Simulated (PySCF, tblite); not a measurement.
# C7H13As: infrared bands, NMR shifts, electronic excitations and core binding energies in gas and solvents, part 2 of 3

tblite 0.8.0 and PySCF 2.14.0. Atoms count from 0.

### Step 6. TDDFT and polarisability: CAM-B3LYP/def2-SVPD

What the job is given:

```
{"job": {"kind": "uv", "xc": "CAM-B3LYP", "basis": "def2-SVPD", "ip": true}, "charge": 0, "multiplicity": 1}
C     -2.864968    -1.249177    -0.469848
C     -2.201291    -0.559700     0.458930
C     -1.243224     0.556158     0.187477
C      0.188097     0.234576     0.613706
C      1.140125     1.428950     0.528340
C      2.578130     0.928170     0.495873
C      2.677673    -0.112906    -0.612994
As     1.023777    -1.211226    -0.514616
H     -2.753615    -1.022407    -1.535158
H     -3.539961    -2.066489    -0.202712
H     -2.333451    -0.830039     1.515319
H     -1.265738     0.816637    -0.884905
H     -1.574122     1.458838     0.735932
H      0.177633    -0.146518     1.647835
H      0.965143     2.130304     1.362026
H      0.932444     1.990624    -0.401197
H      2.826313     0.462168     1.465524
H      3.291922     1.756545     0.347839
H      2.687583     0.367690    -1.604536
H      3.572741    -0.748175    -0.546282
H      1.501377    -2.046824     0.672864
```

Level: TDDFT CAM-B3LYP/def2-SVPD, vertical, gas phase, core orbitals frozen in the response.

Output:

```text
coarse grid: 75728 points
cycle   1  E = -2509.8800619028  dE =  1.718e-01  |g| = 3.572e-01  |ddm| = 7.233e+00
cycle   2  E = -2509.8975163126  dE = -1.745e-02  |g| = 2.717e-01  |ddm| = 1.188e+00
cycle   3  E = -2509.9123498448  dE = -1.483e-02  |g| = 4.647e-02  |ddm| = 4.962e-01
cycle   4  E = -2509.9128307413  dE = -4.809e-04  |g| = 2.231e-02  |ddm| = 1.402e-01
cycle   5  E = -2509.9129691176  dE = -1.384e-04  |g| = 3.575e-03  |ddm| = 4.993e-02
cycle   6  E = -2509.9129729107  dE = -3.793e-06  |g| = 6.763e-04  |ddm| = 9.309e-03
final grid: 161368 points
cycle   7  E = -2509.9129316313  dE = -3.107e-07  |g| = 5.820e-04  |ddm| = 1.312e-02
cycle   8  E = -2509.9129316390  dE = -7.674e-09  |g| = 6.231e-04  |ddm| = 2.553e-03
cycle   9  E = -2509.9129317366  dE = -9.760e-08  |g| = 4.840e-05  |ddm| = 1.025e-03
cycle  10  E = -2509.9129317375  dE = -9.486e-10  |g| = 2.308e-05  |ddm| = 2.003e-04
converged SCF energy = -2509.9129317375

Static polarisability (au): isotropic 113.021, principal 94.831 110.879 133.351

Singlet excitations
state   eV       nm        f      main configurations
  1   5.9893    207.0   0.03310   H->L 0.86
  2   6.2405    198.7   0.11970   H->L+1 0.43, H->L+2 0.37
  3   6.8206    181.8   0.01305   H->L+2 0.46, H->L+1 0.43
  4   6.9898    177.4   0.05653   H->L+4 0.32, H->L+3 0.14, H->L+5 0.12
  5   7.2365    171.3   0.02575   H-2->L 0.28, H-1->L+1 0.21, H->L+4 0.10
  6   7.2776    170.4   0.02890   H->L+3 0.24, H-1->L+2 0.14, H-1->L+1 0.12
  7   7.3491    168.7   0.04465   H-2->L 0.42, H-1->L+1 0.25, H->L+3 0.09
  8   7.4543    166.3   0.36182   H-1->L+1 0.23, H-1->L+2 0.23, H-1->L 0.18
  9   7.5214    164.8   0.02476   H->L+5 0.55, H->L+4 0.10
 10   7.6087    163.0   0.03344   H-1->L 0.46, H-1->L+4 0.14, H-1->L+2 0.13

Triplet excitations (Tamm-Dancoff, eV): 4.3510 5.1678 5.2258 6.5479
Vertical ionisation energy (delta-SCF) = 8.6626 eV
```

Wall time 5.4 min (1 thread of Arm Neoverse V2, shared host); peak memory 1.4 GiB.

The orbitals next to the gap, with their largest atomic shares:

```tsv
orbital	eV	atoms
HOMO−3	-10.18	As7 28 %, H20 22 %, C6 15 %
HOMO−2	-9.42	As7 26 %, C3 20 %, C6 20 %
HOMO−1	-8.80	C0 35 %, C1 32 %, C2 8 %
HOMO	-7.94	As7 57 %, C3 10 %, C6 8 %
LUMO	1.11	As7 23 %, H20 12 %, C6 10 %
LUMO+1	1.33	C0 25 %, C1 21 %, As7 9 %
LUMO+2	1.51	As7 18 %, C1 15 %, C0 10 %
```

With each of the 10 states as a Gaussian band of 0.4 eV half-width at 1/e, the curve within the window shown has maxima at 200 nm (ε 5,900), 167 nm (ε 21,000) L/(mol cm). Beyond the last state computed it falls off for lack of states. The curve at chosen wavelengths:

```tsv
nm	ε (L/mol/cm)
157	5621
160	11186
163	17062
166	20606
169	20371
172	17093
175	12684
177	9942
180	6743
183	4794
186	3971
189	4019
192	4601
195	5322
198	5820
201	5877
204	5462
207	4691
210	3748
212	3111
215	2237
218	1522
221	985
224	608
227	360
230	205
```

Ground-state properties from the same run:

```tsv
property	computed
dipole moment (D)	1.41
polarisability (Å³)	16.75
HOMO–LUMO gap (eV)	9.05
−ε(HOMO) (eV)	7.94
```

### Step 7. Nuclear shieldings: CAM-B3LYP/pcSseg-1

Same as in step 6 but for these lines:

```diff
@@ -1,2 +1,2 @@
-{"job": {"kind": "uv", "xc": "CAM-B3LYP", "basis": "def2-SVPD", "ip": true}, "charge": 0, "multiplicity": 1}
+{"job": {"kind": "nmr", "xc": "CAM-B3LYP", "basis": "pcSseg-1", "pop": false}, "charge": 0, "multiplicity": 1}
 C     -2.864968    -1.249177    -0.469848
```

Method: GIAO CAM-B3LYP/pcSseg-1 NMR shielding, non-relativistic, gas phase.

Output:

```text
coarse grid: 75728 points
cycle   1  E = -2510.0666954523  dE =  1.410e-01  |g| = 7.494e-01  |ddm| = 4.106e+00
cycle   2  E = -2510.0853280046  dE = -1.863e-02  |g| = 5.253e-01  |ddm| = 5.861e-01
cycle   3  E = -2510.1107519136  dE = -2.542e-02  |g| = 9.184e-02  |ddm| = 3.414e-01
cycle   4  E = -2510.1119492614  dE = -1.197e-03  |g| = 2.431e-02  |ddm| = 9.796e-02
cycle   5  E = -2510.1121037015  dE = -1.544e-04  |g| = 5.791e-03  |ddm| = 2.540e-02
cycle   6  E = -2510.1121121503  dE = -8.449e-06  |g| = 1.384e-03  |ddm| = 7.808e-03
final grid: 161368 points
cycle   7  E = -2510.1120799423  dE = -2.918e-07  |g| = 1.479e-03  |ddm| = 4.318e-03
cycle   8  E = -2510.1120799284  dE =  1.389e-08  |g| = 1.637e-03  |ddm| = 2.981e-03
cycle   9  E = -2510.1120803195  dE = -3.911e-07  |g| = 1.028e-04  |ddm| = 1.356e-03
cycle  10  E = -2510.1120803223  dE = -2.776e-09  |g| = 3.749e-05  |ddm| = 1.715e-04
cycle  11  E = -2510.1120803227  dE = -4.229e-10  |g| = 1.226e-05  |ddm| = 5.338e-05
converged SCF energy = -2510.1120803227

GIAO shielding tensors (ppm)
atom      isotropic    diamagn.    paramagn.     s11        s22        s33       span
  0 C       55.637     252.680    -197.044    -62.434     77.285    152.059    214.494
  1 C       30.657     255.648    -224.992   -100.970     41.779    151.162    252.132
  2 C      138.500     245.254    -106.754    122.402    137.976    155.123     32.721
  3 C      142.519     249.093    -106.574    105.931    147.344    174.283     68.352
  4 C      141.985     246.130    -104.145    113.121    151.778    161.056     47.935
  5 C      146.982     247.192    -100.211    121.403    154.831    164.710     43.307
  6 C      158.067     250.035     -91.968    134.062    161.010    179.129     45.067
  7 As    1437.174    2875.055   -1437.881   1212.318   1527.827   1571.377    359.059
  8 H       25.954      31.047      -5.092     21.825     25.451     30.587      8.762
  9 H       26.094      27.443      -1.349     22.953     25.191     30.139      7.186
 10 H       25.439      30.677      -5.238     22.230     25.361     28.727      6.498
 11 H       29.626      32.485      -2.859     26.642     28.409     33.828      7.185
 12 H       28.885      30.466      -1.581     23.970     28.171     34.514     10.544
 13 H       29.183      34.164      -4.982     25.515     27.068     34.965      9.450
 14 H       29.368      30.373      -1.005     24.315     27.525     36.264     11.949
 15 H       30.450      31.772      -1.322     25.822     29.481     36.046     10.224
 16 H       29.861      30.360      -0.499     25.701     27.200     36.683     10.982
 17 H       29.248      27.791       1.457     23.566     26.614     37.565     13.999
 18 H       30.173      30.760      -0.587     24.660     27.796     38.064     13.404
 19 H       29.669      29.316       0.353     24.274     26.743     37.989     13.715
 20 H       28.159      31.589      -3.430     21.597     23.961     38.920     17.323
```

It took 52 s on 1 thread of Arm Neoverse V2, shared host; peak memory 1.4 GiB.

This run: δ C1 151.8, C0 126.8, C2 43.9, C4 40.5, H10 5.89, H8 5.37 ppm.

### Step 8. Core holes by ΔSCF: SCAN, X2C

Same as in step 7 but for these lines:

```diff
@@ -1,2 +1,2 @@
-{"job": {"kind": "nmr", "xc": "CAM-B3LYP", "basis": "pcSseg-1", "pop": false}, "charge": 0, "multiplicity": 1}
+{"job": {"kind": "xps"}, "charge": 0, "multiplicity": 1}
 C     -2.864968    -1.249177    -0.469848
```

Method: delta-SCF UKS SCAN, pcX-2 on the ionised atom, pcseg-1 elsewhere, spin-free X2C.

Output:

```text
ground state, core basis on atom 0 (C), 221 functions
  cycle   1  E = -2529.78378202  |g| = 5.76e-01
  cycle   2  E = -2529.68892941  |g| = 8.14e-01
  cycle   3  E = -2529.87512399  |g| = 1.18e-01
  cycle   4  E = -2529.87880878  |g| = 5.21e-02
  cycle   5  E = -2529.87943423  |g| = 2.00e-02
  cycle   6  E = -2529.87952952  |g| = 8.65e-03
  cycle   7  E = -2529.87954887  |g| = 1.28e-03
  cycle   8  E = -2529.87955010  |g| = 5.91e-04
  cycle   9  E = -2529.87954690  |g| = 1.93e-04
  E(ground) = -2529.79828283 Eh
hole in C 1s of atom 0
  cycle   1  E = -2518.64285765  |g| = 1.50e+00
  cycle   2  E = -2516.97216792  |g| = 2.03e+00
  cycle   3  E = -2518.94954618  |g| = 6.61e-01
  cycle   4  E = -2519.14949919  |g| = 3.88e-01
  cycle   5  E = -2519.21300459  |g| = 1.58e-01
  cycle   6  E = -2519.22369853  |g| = 5.09e-02
  cycle   7  E = -2519.22505371  |g| = 1.78e-02
  cycle   8  E = -2519.22521425  |g| = 9.00e-03
  cycle   9  E = -2519.22526957  |g| = 3.16e-03
  cycle  10  E = -2519.22527723  |g| = 1.93e-03
  cycle  11  E = -2519.22528300  |g| = 1.03e-03
  cycle  12  E = -2519.22528656  |g| = 6.31e-04
  cycle  13  E = -2519.22528634  |g| = 1.77e-04
  E(ion) = -2519.14330102 Eh   <S^2> = 0.7869   hole on atom = 1.000   binding energy = 289.937 eV
ground state, core basis on atom 1 (C), 221 functions
  cycle   1  E = -2529.87957232  |g| = 6.28e-02
  cycle   2  E = -2529.87872488  |g| = 6.40e-02
  cycle   3  E = -2529.87941946  |g| = 3.84e-02
  cycle   4  E = -2529.87981149  |g| = 7.44e-03
  cycle   5  E = -2529.87982285  |g| = 1.14e-03
  cycle   6  E = -2529.87982524  |g| = 3.38e-04
  E(ground) = -2529.79881616 Eh
hole in C 1s of atom 1
  cycle   1  E = -2518.63079867  |g| = 1.51e+00
  cycle   2  E = -2516.61446244  |g| = 2.20e+00
  cycle   3  E = -2518.94992588  |g| = 6.28e-01
  cycle   4  E = -2519.13021284  |g| = 4.06e-01
  cycle   5  E = -2519.19681905  |g| = 1.64e-01
  cycle   6  E = -2519.20898935  |g| = 6.12e-02
  cycle   7  E = -2519.21116352  |g| = 1.69e-02
  cycle   8  E = -2519.21135931  |g| = 1.09e-02
  cycle   9  E = -2519.21147961  |g| = 5.11e-03
  cycle  10  E = -2519.21154635  |g| = 3.85e-03
  cycle  11  E = -2519.21158309  |g| = 2.67e-03
  cycle  12  E = -2519.21160334  |g| = 1.69e-03
  cycle  13  E = -2519.21161039  |g| = 8.83e-04
  cycle  14  E = -2519.21161220  |g| = 3.89e-04
  E(ion) = -2519.12946790 Eh   <S^2> = 0.8286   hole on atom = 1.000   binding energy = 290.328 eV
ground state, core basis on atom 2 (C), 221 functions
  cycle   1  E = -2529.87821379  |g| = 5.94e-02
  cycle   2  E = -2529.87793566  |g| = 3.86e-02
  cycle   3  E = -2529.87790725  |g| = 3.91e-02
  cycle   4  E = -2529.87831725  |g| = 8.62e-03
  cycle   5  E = -2529.87833681  |g| = 5.57e-04
  cycle   6  E = -2529.87833445  |g| = 2.31e-04
  E(ground) = -2529.79707746 Eh
hole in C 1s of atom 2
  cycle   1  E = -2518.62732393  |g| = 1.52e+00
  cycle   2  E = -2517.59157248  |g| = 2.03e+00
  cycle   3  E = -2519.08102520  |g| = 4.82e-01
  cycle   4  E = -2519.11684719  |g| = 3.86e-01
  cycle   5  E = -2519.20014210  |g| = 7.54e-02
  cycle   6  E = -2519.20247005  |g| = 2.74e-02
  cycle   7  E = -2519.20284061  |g| = 9.14e-03
  cycle   8  E = -2519.20288038  |g| = 5.61e-03
  cycle   9  E = -2519.20290264  |g| = 1.81e-03
  cycle  10  E = -2519.20290837  |g| = 1.31e-03
  cycle  11  E = -2519.20291303  |g| = 8.89e-04
  cycle  12  E = -2519.20291535  |g| = 7.28e-04
  cycle  13  E = -2519.20291801  |g| = 6.21e-04
  cycle  14  E = -2519.20292537  |g| = 5.36e-04
  cycle  15  E = -2519.20292664  |g| = 3.13e-04
  E(ion) = -2519.12052327 Eh   <S^2> = 0.7721   hole on atom = 1.000   binding energy = 290.524 eV
ground state, core basis on atom 3 (C), 221 functions
  cycle   1  E = -2529.87982432  |g| = 5.87e-02
  cycle   2  E = -2529.87978290  |g| = 2.26e-02
  cycle   3  E = -2529.87981004  |g| = 2.04e-02
  cycle   4  E = -2529.87991046  |g| = 3.01e-03
  cycle   5  E = -2529.87991302  |g| = 7.28e-04
  cycle   6  E = -2529.87991442  |g| = 2.06e-04
  E(ground) = -2529.79850510 Eh
hole in C 1s of atom 3
  cycle   1  E = -2518.62265056  |g| = 1.53e+00
  cycle   2  E = -2517.17591617  |g| = 2.26e+00
  cycle   3  E = -2519.11800309  |g| = 4.52e-01
  cycle   4  E = -2519.16386812  |g| = 3.13e-01
  cycle   5  E = -2519.21340755  |g| = 1.25e-01
  cycle   6  E = -2519.22134922  |g| = 2.56e-02
  cycle   7  E = -2519.22165644  |g| = 9.67e-03
  cycle   8  E = -2519.22170671  |g| = 4.62e-03
  cycle   9  E = -2519.22172104  |g| = 2.34e-03
  cycle  10  E = -2519.22172778  |g| = 1.34e-03
  cycle  11  E = -2519.22173115  |g| = 9.51e-04
  cycle  12  E = -2519.22173559  |g| = 8.12e-04
  cycle  13  E = -2519.22174073  |g| = 7.30e-04
  cycle  14  E = -2519.22174851  |g| = 5.68e-04
  cycle  15  E = -2519.22175586  |g| = 5.80e-04
  cycle  16  E = -2519.22175565  |g| = 4.53e-04
  E(ion) = -2519.13912811 Eh   <S^2> = 0.7800   hole on atom = 1.000   binding energy = 290.056 eV
ground state, core basis on atom 4 (C), 221 functions
  cycle   1  E = -2529.87877965  |g| = 5.78e-02
  cycle   2  E = -2529.87872268  |g| = 2.21e-02
  cycle   3  E = -2529.87867283  |g| = 2.55e-02
  cycle   4  E = -2529.87883640  |g| = 5.79e-03
  cycle   5  E = -2529.87884641  |g| = 6.38e-04
  cycle   6  E = -2529.87884698  |g| = 2.33e-04
  E(ground) = -2529.79762843 Eh
hole in C 1s of atom 4
  cycle   1  E = -2518.63124151  |g| = 1.52e+00
  cycle   2  E = -2517.35464709  |g| = 2.15e+00
  cycle   3  E = -2519.11204976  |g| = 4.25e-01
  cycle   4  E = -2519.16590809  |g| = 2.69e-01
  cycle   5  E = -2519.20268266  |g| = 9.58e-02
  cycle   6  E = -2519.20640110  |g| = 3.99e-02
  cycle   7  E = -2519.20719893  |g| = 1.30e-02
  cycle   8  E = -2519.20727948  |g| = 6.41e-03
  cycle   9  E = -2519.20730519  |g| = 1.64e-03
  cycle  10  E = -2519.20730753  |g| = 1.02e-03
  cycle  11  E = -2519.20730899  |g| = 5.74e-04
  cycle  12  E = -2519.20730891  |g| = 2.32e-04
  E(ion) = -2519.12489274 Eh   <S^2> = 0.7697   hole on atom = 1.000   binding energy = 290.420 eV
ground state, core basis on atom 5 (C), 221 functions
  cycle   1  E = -2529.87934466  |g| = 5.84e-02
  cycle   2  E = -2529.87929719  |g| = 2.33e-02
  cycle   3  E = -2529.87931709  |g| = 2.10e-02
  cycle   4  E = -2529.87942837  |g| = 2.26e-03
  cycle   5  E = -2529.87942762  |g| = 4.98e-04
  E(ground) = -2529.79781648 Eh
hole in C 1s of atom 5
  cycle   1  E = -2518.63216524  |g| = 1.51e+00
  cycle   2  E = -2515.49796237  |g| = 2.59e+00
  cycle   3  E = -2518.96003193  |g| = 6.13e-01
  cycle   4  E = -2519.14834275  |g| = 3.20e-01
  cycle   5  E = -2519.19720364  |g| = 1.25e-01
  cycle   6  E = -2519.20341809  |g| = 5.73e-02
  cycle   7  E = -2519.20509748  |g| = 1.91e-02
  cycle   8  E = -2519.20527288  |g| = 8.37e-03
  cycle   9  E = -2519.20531571  |g| = 1.84e-03
  cycle  10  E = -2519.20531920  |g| = 1.00e-03
  cycle  11  E = -2519.20532138  |g| = 5.48e-04
  cycle  12  E = -2519.20531922  |g| = 2.46e-04
  E(ion) = -2519.12255924 Eh   <S^2> = 0.7693   hole on atom = 1.000   binding energy = 290.489 eV
ground state, core basis on atom 6 (C), 221 functions
  cycle   1  E = -2529.87994479  |g| = 5.82e-02
  cycle   2  E = -2529.87989275  |g| = 2.32e-02
  cycle   3  E = -2529.87989413  |g| = 2.25e-02
  cycle   4  E = -2529.88002386  |g| = 3.55e-03
  cycle   5  E = -2529.88002625  |g| = 5.63e-04
  cycle   6  E = -2529.88002842  |g| = 2.31e-04
  E(ground) = -2529.79853089 Eh
hole in C 1s of atom 6
  cycle   1  E = -2518.63234284  |g| = 1.52e+00
  cycle   2  E = -2515.92270281  |g| = 2.51e+00
  cycle   3  E = -2519.01858534  |g| = 5.60e-01
  cycle   4  E = -2519.17353099  |g| = 2.82e-01
  cycle   5  E = -2519.21332353  |g| = 1.20e-01
  cycle   6  E = -2519.21928034  |g| = 5.44e-02
  cycle   7  E = -2519.22086688  |g| = 1.41e-02
  cycle   8  E = -2519.22097516  |g| = 5.51e-03
  cycle   9  E = -2519.22099276  |g| = 2.31e-03
  cycle  10  E = -2519.22099710  |g| = 1.32e-03
  cycle  11  E = -2519.22099714  |g| = 5.35e-04
  cycle  12  E = -2519.22099896  |g| = 2.21e-04
  E(ion) = -2519.13852069 Eh   <S^2> = 0.7725   hole on atom = 1.000   binding energy = 290.074 eV
```

Run time: 2.2 min. Hardware: 1 thread of Arm Neoverse V2, shared host; peak memory 0.64 GiB.

Binding energies by hole, beside the orbital energy of the ground state; the difference holds orbital relaxation and, for a density functional, its self-interaction error:

```tsv
hole	stands for	environment	ΔSCF (eV)	−ε (eV)	⟨S²⟩
C1s on C0	C0	terminal =CH2 carbon	289.94	273.4	0.787
C1s on C1	C1	alkene CH	290.33	273.7	0.829
C1s on C2	C2	allylic sp3 CH2	290.52	273.8	0.772
C1s on C3	C3	sp3 CH bonded to As	290.06	274.0	0.780
C1s on C4	C4	sp3 CH2 in a ring	290.42	273.7	0.770
C1s on C5	C5	sp3 CH2 in a ring	290.49	273.7	0.769
C1s on C6	C6	sp3 CH2 bonded to As	290.07	273.7	0.772
```

[end of part 2 of 3]
